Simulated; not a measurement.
# Ta3Al: from a guess to a relaxed structure

Where does this trial cell of Ta3Al go when cell and atoms are let free?

Program: an electronic-structure code. Level of theory: DFT PBE, scalar-relativistic, plane waves, PAW. These are calculated values, not measurements.

**1. The starting structure**

Symmetry: P6/mmm, No. 191, hexagonal system. Conventional cell: a = 4.155 Å, b = 4.155 Å, c = 4.556 Å, α = 90.00°, β = 90.00°, γ = 120.00°. Around Ta (site symmetry -6m2) lie 3 Ta at 2.40 Å and 3 Al at 2.40 Å. Around Ta (site symmetry 6/mmm) lie 2 Al at 2.28 Å. Around Al (site symmetry 6/mmm) lie 8 Ta at 2.28 to 2.40 Å.

As a file:

```
CELL_PARAMETERS angstrom
4.15516 0.00000 0.00000
-2.07758 3.59848 0.00000
0.00000 0.00000 4.55625
ATOMIC_POSITIONS crystal
Ta 0.33333 0.66667 0.00000
Ta 0.66667 0.33333 0.00000
Ta 0.00000 0.00000 0.50000
Al 0.00000 0.00000 0.00000
```

Recipe of the guess: random cell by space group and Wyckoff sites (P6/mmm, No. 191). The dimensions are guesses.

**2. The guess as it stands, on a coarse mesh**

input.yaml reads:

```yaml
crystal:
  lattice:
    - [4.15516172, 0.0, 0.0]
    - [-2.07758086, 3.5984756, 0.0]
    - [0.0, 0.0, 4.55625331]
  atoms:
    - { symbol: Ta, position: [0.33333333, 0.66666667, 0.0] }
    - { symbol: Ta, position: [0.66666667, 0.33333333, 0.0] }
    - { symbol: Ta, position: [0.0, 0.0, 0.5] }
    - { symbol: Al, position: [0.0, 0.0, 0.0] }
basis:
  ecutwfc: 420
kpoints:
  mp_grid: { grid: [6, 6, 4] }
hamiltonian:
  xc: pbe
scf:
  occupations: { method: gaussian, width: 0.1 }
  lower_state_search: "off"
output:
  forces: true
  stress: true
  eigenvalues: true
```

Launch:

```bash
$ dft run input.yaml --threads 1 --pin off --max-ram 2560MiB --backend cpu --events-out ev --progress --plain --runs-dir out
```

Output, cut to the lines that bear on the results:

```text
Warning: RAYON_NUM_THREADS=1 ignored (pool sized by the plan → 1); use --threads N
[...]
Pseudopotentials: kind: paw
Pseudopotential: Ta, paw, valence charge 13, recommended cutoff 420 eV (normal), Ta.paw
Pseudopotential: Al, paw, valence charge 3, recommended cutoff 420 eV (normal), Al.paw
Functional definition: PBE
[...]
Crystal: 4 atoms, lattice volume = 68.126 Å³
Basis set: ecut = 420 eV, 1305 PW (Γ), exchange–correlation on 60×60×64 points (8 copies of the dense FFT grid, shifted against one another)
Bands: 26, of which v1, the nominal top of the filled ones, is band 21 counted from 1 (20 counted from 0)
Symmetry: 24 space group operations
Space group: P6/mmm (ITA 191), of the structure as read, at distance tolerance 4.1e-5 Å
k-points: 21 of 144
[...]
SCF iter   1: F=—  HF=-30326.076082 eV  |F-HF|=—  |Δ(HF+E_count)|=         —  Δρ=1.16e-2  dr2=8.46e-2  ethr=1.77e-3  ⟨swp⟩=5.7  Hψ=2434  notcnv=0
[...]
SCF iter   7: F=-30326.051598 eV  HF=-30326.051598 eV  |F-HF|=1.13e-8  |Δ(HF+E_count)|=   7.95e-8  Δρ=6.10e-6  dr2=3.61e-8  ethr=2.38e-10  ⟨swp⟩=7.8  Hψ=2440  notcnv=0
[...]
SCF converged after 7 iterations
Free energy (F): -30326.051598 eV
[...]
E sigma→0 (E₀):  -30326.047306 eV
Entropy (-TS):   -0.008583 eV (-2.146 meV/atom)
Fermi energy:    16.716009 eV
[...]
--- Forces (eV/Å), atoms counted from 1 ---
  atom   1  Ta     0.00000000     0.00000000     0.00000000
  atom   2  Ta     0.00000000    -0.00000000     0.00000000
  atom   3  Ta     0.00000000     0.00000000     0.00000000
  atom   4  Al     0.00000000     0.00000000     0.00000000
[...]
--- Stress (GPa, compression-positive) ---
       58.394825       0.000000       0.000000
        0.000000      58.394825       0.000000
        0.000000       0.000000      37.228118
  P = ⅓ Tr σ = 51.3393 GPa (513.393 kbar)
--- Band table (eV; the first three rows and the last of 21) ---
  k-point 0: bands = ["-51.4864", "-50.7407", "-50.1572", "-18.5577", "-18.5577", "-18.0527", "-18.0201", "-18.0201", "-17.2193", "-16.5719", "-16.3657", "-16.3657", "7.0315", "12.4229", "13.5550", "13.5550", "15.4078", "15.4078", "15.5233", "15.5233", "16.5367", "16.5367", "16.6248", [...]
[...]
```

Run time: 2.7 s. Hardware: 1 thread of AMD EPYC (Zen 3), shared host; peak memory 0.36 GiB.

Read-out: pressure 51.3 GPa, largest force 0.00 eV/Å, gap on this mesh none (metal). A cheap, loose relaxation comes first.

**3. A loose first relaxation**

Edit input.yaml of step 2 so:

```diff
@@ -23 +23,6 @@
   eigenvalues: true
+relax:
+  adjacent_minimum: "off"
+  f_tol: 0.04
+  max_steps: 70
+  cell: { stress_tol: 0.4 }
```

Launch:

```bash
$ dft run input.yaml --threads 1 --pin off --max-ram 2560MiB --backend cpu --events-out ev --progress --plain --runs-dir out
```

Output:

```text
Warning: RAYON_NUM_THREADS=1 ignored (pool sized by the plan → 1); use --threads N
Engine: dft, x86_64-unknown-linux-gnu
Pseudopotentials: kind: paw
Pseudopotential: Ta, paw, valence charge 13, recommended cutoff 420 eV (normal), Ta.paw
Pseudopotential: Al, paw, valence charge 3, recommended cutoff 420 eV (normal), Al.paw
Functional definition: PBE
  parameter kappa = 0.804
  parameter beta = 0.06672455060314922
  exchange = pbe_x(kappa = kappa, mu = beta*pi^2/3)
  correlation = pbe_c(beta = beta)
Crystal: 4 atoms, lattice volume = 68.126 Å³
Basis set: ecut = 420 eV, 1305 PW (Γ), exchange–correlation on 60×60×64 points (8 copies of the dense FFT grid, shifted against one another)
Bands: 26, of which v1, the nominal top of the filled ones, is band 21 counted from 1 (20 counted from 0)
Symmetry: 24 space group operations
Space group: P6/mmm (ITA 191), of the structure as read, at distance tolerance 4.1e-5 Å
k-points: 21 of 144
Non-local potential: Ta, projectors of the file, l = 0: 3, l = 1: 2, l = 2: 2, l = 3: 1
Non-local potential: Al, projectors of the file, l = 0: 2, l = 1: 2, l = 2: 1
PAW form: soft (Blöchl's): semilocal exchange-correlation on the pseudo side does not see the compensation charge
PAW one-centre angular grid: Ta, 590 points (default); XC on 64 Gauss nodes
PAW one-centre angular grid: Al, 110 points (default); XC on 64 Gauss nodes
Initial density: superposition of atomic densities (neutral atoms: chi_scale 0, normalization atom), corrected by the library's trained network
Initial wavefunctions: pseudopotential atomic-orbital guess
Functional: x = pbe(κ = 0.804, μ = 0.2195149727645171), c = pbe(β = 0.06672455060314922)
SCF iter   1: F=—  HF=-30326.076077 eV  |F-HF|=—  |Δ(HF+E_count)|=         —  Δρ=1.16e-2  dr2=8.46e-2  ethr=1.77e-3  ⟨swp⟩=5.7  Hψ=2434  notcnv=0
preconditioner: auto → Kerker (q_TF=auto, 2.517 Å⁻¹)  [metal: Δε(μ)=0.128 eV  Ē_g=4.766 eV  σ=0.100 eV  W_gap=0.48  n_scr=20 (ndim 8)  ℏωp=19.1 eV  f_vac=0.000  D(μ)=1.61/eV (n_scr^D=8)]
SCF iter   2: F=—  HF=-30326.059903 eV  |F-HF|=—  |Δ(HF+E_count)|=   1.62e-2  Δρ=6.51e-3  dr2=2.79e-2  ethr=2.01e-4  ⟨swp⟩=1.0  Hψ=715  notcnv=0
SCF iter   3: F=—  HF=-30326.051988 eV  |F-HF|=—  |Δ(HF+E_count)|=   7.91e-3  Δρ=1.10e-3  dr2=1.71e-3  ethr=6.63e-5  ⟨swp⟩=2.0  Hψ=722  notcnv=0
SCF iter   4: F=—  HF=-30326.051764 eV  |F-HF|=—  |Δ(HF+E_count)|=   2.24e-4  Δρ=4.99e-4  dr2=1.46e-4  ethr=4.08e-6  ⟨swp⟩=2.0  Hψ=655  notcnv=0
SCF iter   5: F=—  HF=-30326.051726 eV  |F-HF|=—  |Δ(HF+E_count)|=   3.82e-5  Δρ=7.75e-5  dr2=9.01e-6  ethr=3.49e-7  ⟨swp⟩=2.0  Hψ=723  notcnv=0
SCF iter   6: F=—  HF=-30326.051598 eV  |F-HF|=—  |Δ(HF+E_count)|=   1.28e-4  Δρ=2.71e-5  dr2=6.55e-7  ethr=2.14e-8  ⟨swp⟩=2.0  Hψ=731  notcnv=0
SCF iter   7: F=-30326.051598 eV  HF=-30326.051598 eV  |F-HF|=1.12e-8  |Δ(HF+E_count)|=   7.94e-8  Δρ=6.10e-6  dr2=3.61e-8  ethr=2.38e-10  ⟨swp⟩=7.8  Hψ=2440  notcnv=0
SCF 1 converged in 7 iterations: F = -30326.051598 eV  dr2 = 3.61e-8
relax step   1: F+E_penalty+E_count = -30326.05159817 eV  Δ(F+E_penalty+E_count) = +0.000e0 eV  max|allowed force component| = 1.110e-16 eV/Å  Δτ_max = 0.0000 Å  P = +51.339 GPa  Ω = 68.126 Å³  (7 SCF iters, dr2 threshold 1.00e-7 eV, accepted)
Crystal: 4 atoms, lattice volume = 77.744 Å³
Basis set: ecut = 420 eV, 1545 PW (Γ), exchange–correlation on 60×60×64 points (8 copies of the dense FFT grid, shifted against one another)
Initial density: handed on by an earlier stage of this run
Initial wavefunctions: those handed on with the density
iter 1 solved again at ethr=2.41e-3 eV; its pass at ethr=3.10e-3 eV (dr2=1.01e0 eV) is discarded
SCF iter   1: F=—  HF=-30328.280341 eV  |F-HF|=—  |Δ(HF+E_count)|=         —  Δρ=1.78e-2  dr2=1.01e0  ethr=2.41e-3  ⟨swp⟩=1.0  Hψ=3373  notcnv=0
preconditioner: auto → Kerker (q_TF=auto, 2.462 Å⁻¹)  [metal: Δε(μ)=0.033 eV  Ē_g=4.117 eV  σ=0.100 eV  W_gap=0.19  n_scr=20 (ndim 8)  ℏωp=17.9 eV  f_vac=0.000  D(μ)=3.61/eV (n_scr^D=28)]
SCF iter   2: F=—  HF=-30328.180598 eV  |F-HF|=—  |Δ(HF+E_count)|=   9.97e-2  Δρ=9.42e-3  dr2=2.87e-1  ethr=2.41e-3  ⟨swp⟩=1.0  Hψ=546  notcnv=0
SCF iter   3: F=—  HF=-30328.133660 eV  |F-HF|=—  |Δ(HF+E_count)|=   4.69e-2  Δρ=1.93e-3  dr2=6.12e-3  ethr=6.84e-4  ⟨swp⟩=2.1  Hψ=641  notcnv=0
SCF iter   4: F=—  HF=-30328.131401 eV  |F-HF|=—  |Δ(HF+E_count)|=   2.26e-3  Δρ=5.34e-4  dr2=5.52e-4  ethr=1.46e-5  ⟨swp⟩=2.1  Hψ=826  notcnv=0
SCF iter   5: F=—  HF=-30328.131267 eV  |F-HF|=—  |Δ(HF+E_count)|=   1.34e-4  Δρ=1.86e-4  dr2=3.24e-5  ethr=1.31e-6  ⟨swp⟩=2.0  Hψ=715  notcnv=0
SCF iter   6: F=—  HF=-30328.131166 eV  |F-HF|=—  |Δ(HF+E_count)|=   1.01e-4  Δρ=3.49e-5  dr2=1.16e-6  ethr=7.71e-8  ⟨swp⟩=2.0  Hψ=651  notcnv=0
SCF iter   7: F=-30328.131166 eV  HF=-30328.131166 eV  |F-HF|=2.57e-9  |Δ(HF+E_count)|=   6.50e-8  Δρ=7.09e-6  dr2=3.41e-8  ethr=9.52e-10  ⟨swp⟩=7.0  Hψ=2265  notcnv=0
SCF 2 converged in 7 iterations: F = -30328.131166 eV  dr2 = 3.41e-8
relax step   2: F+E_penalty+E_count = -30328.13116623 eV  Δ(F+E_penalty+E_count) = -2.080e0 eV  max|allowed force component| = 9.252e-17 eV/Å  Δτ_max = 0.0000 Å  P = +19.867 GPa  Ω = 77.744 Å³  energy of the carried Pulay correction = -3.811e-3 eV  (7 SCF iters, dr2 threshold 4.00e-7 eV, accepted)
Crystal: 4 atoms, lattice volume = 85.355 Å³
Basis set: ecut = 420 eV, 1667 PW (Γ), exchange–correlation on 60×60×64 points (8 copies of the dense FFT grid, shifted against one another)
iter 1 solved again at ethr=1.13e-3 eV; its pass at ethr=3.10e-3 eV (dr2=4.75e-1 eV) is discarded
SCF iter   1: F=—  HF=-30328.764373 eV  |F-HF|=—  |Δ(HF+E_count)|=         —  Δρ=1.16e-2  dr2=4.77e-1  ethr=1.13e-3  ⟨swp⟩=1.0  Hψ=2968  notcnv=0
preconditioner: auto → Kerker (q_TF=auto, 2.424 Å⁻¹)  [metal: Δε(μ)=0.038 eV  Ē_g=3.785 eV  σ=0.100 eV  W_gap=0.21  n_scr=20 (ndim 8)  ℏωp=17.1 eV  f_vac=0.000  D(μ)=5.68/eV (n_scr^D=58)]
SCF iter   2: F=—  HF=-30328.723087 eV  |F-HF|=—  |Δ(HF+E_count)|=   4.13e-2  Δρ=5.70e-3  dr2=1.14e-1  ethr=1.13e-3  ⟨swp⟩=1.0  Hψ=546  notcnv=0
SCF iter   3: F=—  HF=-30328.707417 eV  |F-HF|=—  |Δ(HF+E_count)|=   1.57e-2  Δρ=1.15e-3  dr2=2.87e-3  ethr=2.71e-4  ⟨swp⟩=1.7  Hψ=577  notcnv=0
SCF iter   4: F=—  HF=-30328.706571 eV  |F-HF|=—  |Δ(HF+E_count)|=   8.46e-4  Δρ=2.97e-4  dr2=1.28e-4  ethr=6.84e-6  ⟨swp⟩=2.0  Hψ=739  notcnv=0
SCF iter   5: F=—  HF=-30328.706487 eV  |F-HF|=—  |Δ(HF+E_count)|=   8.47e-5  Δρ=7.72e-5  dr2=6.07e-6  ethr=3.05e-7  ⟨swp⟩=2.1  Hψ=673  notcnv=0
SCF iter   6: F=-30328.706487 eV  HF=-30328.706487 eV  |F-HF|=2.63e-8  |Δ(HF+E_count)|=   8.27e-7  Δρ=1.27e-5  dr2=1.70e-7  ethr=9.52e-10  ⟨swp⟩=7.1  Hψ=2492  notcnv=0
SCF 3 converged in 6 iterations: F = -30328.706487 eV  dr2 = 1.70e-7
relax step   3: F+E_penalty+E_count = -30328.70648743 eV  Δ(F+E_penalty+E_count) = -5.753e-1 eV  max|allowed force component| = 1.850e-17 eV/Å  Δτ_max = 0.0000 Å  P = +5.224 GPa  Ω = 85.355 Å³  energy of the carried Pulay correction = -6.491e-3 eV  (6 SCF iters, dr2 threshold 4.00e-7 eV, accepted)
Crystal: 4 atoms, lattice volume = 88.415 Å³
Basis set: ecut = 420 eV, 1715 PW (Γ), exchange–correlation on 60×60×64 points (8 copies of the dense FFT grid, shifted against one another)
iter 1 solved again at ethr=2.09e-4 eV; its pass at ethr=3.10e-3 eV (dr2=8.78e-2 eV) is discarded
SCF iter   1: F=—  HF=-30328.774738 eV  |F-HF|=—  |Δ(HF+E_count)|=         —  Δρ=4.81e-3  dr2=8.62e-2  ethr=2.09e-4  ⟨swp⟩=1.0  Hψ=2867  notcnv=0
preconditioner: auto → Kerker (q_TF=auto, 2.410 Å⁻¹)  [metal: Δε(μ)=0.054 eV  Ē_g=3.677 eV  σ=0.100 eV  W_gap=0.28  n_scr=20 (ndim 8)  ℏωp=16.8 eV  f_vac=0.000  D(μ)=6.84/eV (n_scr^D=70)]
SCF iter   2: F=—  HF=-30328.768103 eV  |F-HF|=—  |Δ(HF+E_count)|=   6.63e-3  Δρ=2.29e-3  dr2=1.90e-2  ethr=2.05e-4  ⟨swp⟩=1.0  Hψ=546  notcnv=0
SCF iter   3: F=—  HF=-30328.765855 eV  |F-HF|=—  |Δ(HF+E_count)|=   2.25e-3  Δρ=4.22e-4  dr2=3.97e-4  ethr=4.53e-5  ⟨swp⟩=1.6  Hψ=565  notcnv=0
SCF iter   4: F=—  HF=-30328.765682 eV  |F-HF|=—  |Δ(HF+E_count)|=   1.73e-4  Δρ=1.12e-4  dr2=2.28e-5  ethr=9.45e-7  ⟨swp⟩=2.0  Hψ=719  notcnv=0
SCF iter   5: F=—  HF=-30328.765680 eV  |F-HF|=—  |Δ(HF+E_count)|=   2.13e-6  Δρ=2.82e-5  dr2=1.05e-6  ethr=5.42e-8  ⟨swp⟩=2.0  Hψ=638  notcnv=0
SCF iter   6: F=-30328.765680 eV  HF=-30328.765680 eV  |F-HF|=3.55e-9  |Δ(HF+E_count)|=   6.06e-8  Δρ=4.58e-6  dr2=2.22e-8  ethr=9.52e-10  ⟨swp⟩=5.3  Hψ=2081  notcnv=0
SCF 4 converged in 6 iterations: F = -30328.765680 eV  dr2 = 2.22e-8
relax step   4: F+E_penalty+E_count = -30328.76568002 eV  Δ(F+E_penalty+E_count) = -5.919e-2 eV  max|allowed force component| = 2.313e-17 eV/Å  Δτ_max = 0.0000 Å  P = +0.859 GPa  Ω = 88.415 Å³  energy of the carried Pulay correction = -7.497e-3 eV  (6 SCF iters, dr2 threshold 4.00e-7 eV, accepted)
Crystal: 4 atoms, lattice volume = 89.030 Å³
Basis set: ecut = 420 eV, 1739 PW (Γ), exchange–correlation on 60×60×64 points (8 copies of the dense FFT grid, shifted against one another)
iter 1 solved again at ethr=4.28e-5 eV; its pass at ethr=3.10e-3 eV (dr2=1.80e-2 eV) is discarded
SCF iter   1: F=—  HF=-30328.770263 eV  |F-HF|=—  |Δ(HF+E_count)|=         —  Δρ=2.34e-3  dr2=1.80e-2  ethr=4.28e-5  ⟨swp⟩=1.0  Hψ=2789  notcnv=0
preconditioner: auto → Kerker (q_TF=auto, 2.407 Å⁻¹)  [metal: Δε(μ)=0.035 eV  Ē_g=3.667 eV  σ=0.100 eV  W_gap=0.20  n_scr=20 (ndim 8)  ℏωp=16.7 eV  f_vac=0.000  D(μ)=7.11/eV (n_scr^D=82)]
SCF iter   2: F=—  HF=-30328.769025 eV  |F-HF|=—  |Δ(HF+E_count)|=   1.24e-3  Δρ=1.10e-3  dr2=3.58e-3  ethr=4.28e-5  ⟨swp⟩=1.0  Hψ=546  notcnv=0
SCF iter   3: F=—  HF=-30328.768672 eV  |F-HF|=—  |Δ(HF+E_count)|=   3.53e-4  Δρ=1.77e-4  dr2=4.16e-5  ethr=8.52e-6  ⟨swp⟩=1.6  Hψ=564  notcnv=0
SCF iter   4: F=—  HF=-30328.768611 eV  |F-HF|=—  |Δ(HF+E_count)|=   6.11e-5  Δρ=2.99e-5  dr2=1.29e-6  ethr=9.91e-8  ⟨swp⟩=1.9  Hψ=695  notcnv=0
iter 5 did not close the SCF: its close was put off for the readings that it lacked (scf_convergence_deferred on its scf_iter line)
SCF iter   5: F=-30328.768611 eV  HF=-30328.768611 eV  |F-HF|=4.53e-9  |Δ(HF+E_count)|=   2.98e-8  Δρ=4.85e-6  dr2=2.21e-8  ethr=3.07e-9  ⟨swp⟩=2.0  Hψ=632  notcnv=0
SCF iter   6: F=-30328.768611 eV  HF=-30328.768611 eV  |F-HF|=3.78e-10  |Δ(HF+E_count)|=   8.45e-9  Δρ=1.05e-6  dr2=9.37e-10  ethr=5.27e-11  ⟨swp⟩=2.1  Hψ=1574  notcnv=0
SCF 5 converged in 6 iterations: F = -30328.768611 eV  dr2 = 9.37e-10
relax step   5: F+E_penalty+E_count = -30328.76861076 eV  Δ(F+E_penalty+E_count) = -2.931e-3 eV  max|allowed force component| = 6.476e-17 eV/Å  Δτ_max = 0.0000 Å  P = +0.028 GPa  Ω = 89.030 Å³  energy of the carried Pulay correction = -7.696e-3 eV  (6 SCF iters, dr2 threshold 4.00e-7 eV, accepted)
Basis set: ecut = 420 eV, 1739 PW (Γ), exchange–correlation on 64×64×72 points (8 copies of the dense FFT grid, shifted against one another)
Initial wavefunctions: pseudopotential atomic-orbital guess (no wavefunctions were taken with the density)
iter 1 solved again at ethr=1.96e-7 eV; its pass at ethr=3.10e-3 eV (dr2=8.23e-5 eV) is discarded
SCF iter   1: F=—  HF=-30328.787241 eV  |F-HF|=—  |Δ(HF+E_count)|=         —  Δρ=8.02e-4  dr2=5.33e-5  ethr=1.96e-7  ⟨swp⟩=3.2  Hψ=3746  notcnv=0
preconditioner: auto → Kerker (q_TF=auto, 2.407 Å⁻¹)  [metal: Δε(μ)=0.041 eV  Ē_g=3.672 eV  σ=0.100 eV  W_gap=0.23  n_scr=20 (ndim 8)  ℏωp=16.7 eV  f_vac=0.000  D(μ)=7.17/eV (n_scr^D=82)]
SCF iter   2: F=—  HF=-30328.787878 eV  |F-HF|=—  |Δ(HF+E_count)|=   6.37e-4  Δρ=4.14e-4  dr2=1.49e-5  ethr=1.27e-7  ⟨swp⟩=1.0  Hψ=546  notcnv=0
SCF iter   3: F=—  HF=-30328.788104 eV  |F-HF|=—  |Δ(HF+E_count)|=   2.26e-4  Δρ=1.11e-5  dr2=8.34e-8  ethr=3.56e-8  ⟨swp⟩=3.0  Hψ=1107  notcnv=0
SCF iter   4: F=—  HF=-30328.788103 eV  |F-HF|=—  |Δ(HF+E_count)|=   1.02e-6  Δρ=2.19e-6  dr2=5.67e-9  ethr=1.99e-10  ⟨swp⟩=2.0  Hψ=703  notcnv=0
iter 5 did not close the SCF: its close was put off for the readings that it lacked (scf_convergence_deferred on its scf_iter line)
SCF iter   5: F=-30328.788103 eV  HF=-30328.788103 eV  |F-HF|=1.71e-10  |Δ(HF+E_count)|=   1.70e-9  Δρ=4.36e-7  dr2=3.17e-10  ethr=1.35e-11  ⟨swp⟩=2.0  Hψ=736  notcnv=0
SCF iter   6: F=-30328.788103 eV  HF=-30328.788103 eV  |F-HF|=2.55e-11  |Δ(HF+E_count)|=  4.37e-11  Δρ=1.66e-7  dr2=4.37e-11  ethr=1.00e-12  ⟨swp⟩=2.8  Hψ=1571  notcnv=0
SCF 6 converged in 6 iterations: F = -30328.788103 eV  dr2 = 4.37e-11
relax step   6: F+E_penalty+E_count = -30328.78810303 eV  Δ(F+E_penalty+E_count) = -1.949e-2 eV  max|allowed force component| = 6.476e-17 eV/Å  Δτ_max = 0.0000 Å  P = +0.188 GPa  Ω = 89.030 Å³  stress off target by 3.56e-1 GPa  SCF on the basis re-selected at this cell (its energy is not comparable with the rows above)  (6 SCF iters)
basis re-selected at this cell: Δ(F+E_penalty+E_count) = -1.949e-2 eV, ΔP = +0.160 GPa vs the last step (what re-selecting the basis moved, of the pressure what is left beyond the Pulay correction that the steps carried, after the strain that the cell walked since its last selection, with what the two solves' SCF thresholds leave and, on support functions, any second-order correction that the steps lacked; it is no measure of the basis error at this ecutwfc). The dense FFT grid was sized anew with the basis: this SCF ran on 32×32×36 points, the steps before it on 30×30×32, so part of this shift can come from that change (see relax.cell in the input reference). This SCF's stress stands 3.56e-1 GPa from its target on what of the cell is left free (relax.cell.stress_tol is 4.00e-1 GPa) and its largest allowed force component is 6.48e-17 eV/Å (relax.f_tol is 4.00e-2 eV/Å): within both
SCF converged after 6 iterations
Free energy (F): -30328.788103 eV
Harris-Foulkes:  -30328.788103 eV  (|F-HF|=2.55e-11)
Internal energy: -30328.752276 eV  (E = F + TS)
E sigma→0 (E₀):  -30328.770189 eV
Entropy (-TS):   -0.035827 eV (-8.957 meV/atom)
Fermi energy:    12.086655 eV
--- Per-component energies (eV) ---
  E_band       = -565.511550
  E_kinetic    = 1116.175738
  E_local      = -2707.159019  (includes V_loc(G=0)·N_el)
  E_nonlocal   = 56.415283
  E_hartree    = 973.218866
  E_xc         = -690.748959
  E_vxc        = -635.097353  (∫ρ·V_xc dr)
  E_paw        = -25657.526991  (= ΣΔE_a)
  E_vpaw       = -342.284161  (= ΣTr[D̂ρ^β])
  E_aug_tail   = 0.000459  (compensation charges beyond the density's cutoff)
  E_ewald      = -3419.127653
  E_smearing   = -0.035827  (= −TS)
  E_closure    = -0.000000  (closes the sum)
  Σ components = -30328.788103   (vs F -30328.788103, Δ=0.00e0)
--- Forces (eV/Å), atoms counted from 1 ---
  atom   1  Ta     0.00000000     0.00000000     0.00000000
  atom   2  Ta    -0.00000000    -0.00000000     0.00000000
  atom   3  Ta     0.00000000     0.00000000     0.00000000
  atom   4  Al     0.00000000    -0.00000000     0.00000000
  max |Σ_I F_I| component: 1.85e-17 eV/Å
--- Stress (GPa, compression-positive) ---
        0.103599       0.000000       0.000000
        0.000000       0.103599      -0.000000
        0.000000      -0.000000       0.355991
  P = ⅓ Tr σ = 0.1877 GPa (1.877 kbar)
--- Band table (eV; the first three rows and the last of 21) ---
  k-point 0: bands = ["-56.6148", "-55.5672", "-55.3748", "-23.1294", "-23.1294", "-22.8639", "-22.5530", "-22.5530", "-22.1851", "-21.9195", "-21.5366", "-21.5366", "3.5939", "9.0141", "9.5695", "9.5695", "11.4166", "11.4166", "11.6540", "11.6540", "11.7714", "11.7830", "11.8641", "11.8641", "13.1540", "13.1540"]
  k-point 1: bands = ["-56.6147", "-55.5673", "-55.3748", "-23.1290", "-23.1290", "-22.8644", "-22.5529", "-22.5529", "-22.1895", "-21.9200", "-21.5370", "-21.5370", "3.9657", "8.6594", "9.2064", "9.2064", "10.5158", "10.9129", "10.9129", "12.2710", "12.2710", "12.5411", "12.5411", "12.5842", "13.5067", "13.5067"]
  k-point 2: bands = ["-56.6145", "-55.5673", "-55.3748", "-23.1287", "-23.1287", "-22.8650", "-22.5529", "-22.5529", "-22.1939", "-21.9204", "-21.5374", "-21.5374", "4.4784", "7.7567", "8.9608", "8.9608", "10.5977", "10.5977", "10.9400", "12.0425", "12.6869", "12.6869", "13.6671", "13.6671", "14.0237", "14.0237"]
  k-point 20: bands = ["-56.6145", "-55.4718", "-55.4718", "-23.1331", "-23.1331", "-22.8877", "-22.6721", "-22.0563", "-22.0563", "-22.0531", "-22.0531", "-21.3778", "6.4282", "7.8361", "8.4719", "8.4719", "10.7232", "10.7232", "11.1578", "11.1578", "11.9428", "11.9516", "12.7046", "12.7046", "13.3900", "13.3900"]
--- Relaxed structure (5 steps of the walk, 5 accepted, 1 SCFs on fresh bases) ---
  F+E_penalty+E_count = -30328.78810303 eV   max|allowed force component| = 6.476e-17 eV/Å   (the final SCF, on the basis selected at the relaxed cell)
  cell:  # Å, volume = 89.0305 Å³
    - [4.583488412653628, -2.612536509209858e-34, 0.0]
    - [-2.291744206326814, 3.969417403309653, 0.0]
    - [0.0, 0.0, 4.89345708232065]
  atoms:
    - { symbol: Ta, position: [0.33333333333333337, 0.6666666666666667, 0.0] }
    - { symbol: Ta, position: [0.6666666666666667, 0.33333333333333337, 0.0] }
    - { symbol: Ta, position: [-2.5853953386754555e-35, 1.2265164315666358e-35, 0.5] }
    - { symbol: Al, position: [1.927733843017587e-35, 3.010540332027195e-35, 0.0] }
```

Run time: 19 s. Hardware: 1 thread of AMD EPYC (Zen 3), shared host; peak memory 0.4 GiB.

Relaxation path:

| step | energy from step 1 (eV/cell) | largest force component (eV/Å) | pressure (GPa) | volume (Å³) |
| --- | --- | --- | --- | --- |
| 1 | 0.0000 | 0.0000 | 51.34 | 68.13 |
| 2 | -2.0796 | 0.0000 | 19.87 | 77.74 |
| 3 | -2.6549 | 0.0000 | 5.22 | 85.35 |
| 4 | -2.7141 | 0.0000 | 0.86 | 88.42 |
| 5 | -2.7170 | 0.0000 | 0.03 | 89.03 |
| 6 | -2.7365 | 0.0000 | 0.19 | 89.03 |

Step 1 is the start. Step 6 repeats the geometry before it on a plane-wave basis chosen anew for that cell, so its energy need not be comparable with the rows above.

|  | before | after | change |
| --- | --- | --- | --- |
| a (Å) | 4.155 | 4.583 | +10.3 % |
| b (Å) | 4.155 | 4.583 | +10.3 % |
| c (Å) | 4.556 | 4.893 | +7.4 % |
| volume (Å³/atom) | 17.03 | 22.26 | +30.7 % |
| shortest distance (Å) | 2.278 | 2.447 | +7.4 % |
| space group (0.01 Å) | P6/mmm | P6/mmm | same |

The run keeps the 24 symmetry operations of the start, so it could not have lowered the symmetry.

[end of part 1 of 2]
